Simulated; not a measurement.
# SnO: the cost of one run

Program: an electronic-structure code. Level of theory: DFT PBE+D3(BJ), scalar-relativistic, plane waves, PAW. These are calculated values, not measurements.

1 further run of the same task is left out (set aside as unsound or not needed). Runs told in other sessions of the task aren't counted.

### Step 1. The structure to begin with

It takes space group P-1 (No. 2, triclinic). Conventional cell: a = 3.376 Å, b = 3.940 Å, c = 22.827 Å, α = 90.00°, β = 90.00°, γ = 90.00°. Around Sn (site symmetry 1) lie 3 O at 2.14 to 2.17 Å. O (site symmetry 1) is surrounded by 3 Sn at 2.14 to 2.17 Å.

As a file:

```cif
data_structure
_symmetry_space_group_name_H-M 'P-1'
_symmetry_Int_Tables_number 2
_cell_length_a 3.3763
_cell_length_b 3.9397
_cell_length_c 22.8268
_cell_angle_alpha 90.000
_cell_angle_beta 90.000
_cell_angle_gamma 90.000
_cell_volume 303.63
loop_
_atom_site_label
_atom_site_type_symbol
_atom_site_symmetry_multiplicity
_atom_site_Wyckoff_symbol
_atom_site_fract_x
_atom_site_fract_y
_atom_site_fract_z
_atom_site_occupancy
Sn1 Sn 2 i 0.66667 0.50000 0.58433 1
Sn2 Sn 2 i 0.16667 0.00000 0.70101 1
O1 O 2 i 0.16667 0.19790 0.61352 1
O2 O 2 i 0.66667 0.69790 0.67182 1
```

This is the geometry of the first run shown, built on a cell relaxed beforehand with the same method.

### Step 2. What is varied

Atoms count from 1 in the order of the input.

The upper layer of a bilayer is slid over the lower one; relaxed at each slide: nothing; the origin of the map has Sn6 above Sn1; the distance between the facing planes is held at 3.85 Å.

First coordinate, slide of the upper layer along the first cell vector, from Sn6 above Sn1: 6 values from 0.000 to 0.833, periodic. Second coordinate, slide of the upper layer along the second cell vector, from Sn6 above Sn1: 6 values from 0.000 to 0.833, periodic.

Nothing else is relaxed. Points are written as (first, second).

The two vectors of the plane (Å): (3.940, 0.000, 0.000); (0.000, 3.376, 0.000).

### Step 3. The run at (0/6, 2/6) of the map's two axes

The cell repeats along c, and a dipole correction in the vacuum removes the field between the copies.

File input.yaml:

```yaml
crystal:
  lattice:
    - [3.9397262509, 0.0, 0.0]
    - [0.0, 3.3762899798, 0.0]
    - [0.0, 0.0, 22.826810908]
  atoms:
    - { symbol: Sn, position: [0.1289479336, 0.25, 0.3138154288] }
    - { symbol: Sn, position: [0.6289479336, 0.75, 0.1971366048] }
    - { symbol: O, position: [0.4310520664, 0.75, 0.2846288196] }
    - { symbol: O, position: [-0.0689479336, 0.25, 0.226323214] }
    - { symbol: Sn, position: [0.6289479336, 1.0833333333, 0.5991555703] }
    - { symbol: Sn, position: [0.1289479336, 0.5833333333, 0.4824767462] }
    - { symbol: O, position: [0.3268438008, 0.5833333333, 0.5699689611] }
    - { symbol: O, position: [0.8268438008, 1.0833333333, 0.5116633555] }
basis:
  ecutwfc: 420
kpoints:
  mp_grid: { grid: [7, 8, 1] }
hamiltonian:
  xc: pbe
  pseudopotentials: { kind: paw, paw: { folder: soft_1 } }
  dispersion: d3bj
scf:
  occupations: { method: gaussian, width: 0.05 }
output:
  forces: true
  eigenvalues: true
  write_density: true
  write_potential: true
  elf: true
  volumetric_format: npy
efield:
  axis: 3
  dipole_correction: true
  ramp_width: 0.04
```

The run is started by

```
dft run input.yaml --threads 2 --pin off --max-ram 6144MiB --backend cpu --events-out ev --progress --plain --runs-dir out
```

What time and memory should one allow on 2 threads of Arm Neoverse V2, shared host?

About 28 s, with a peak of 0.63 GiB.
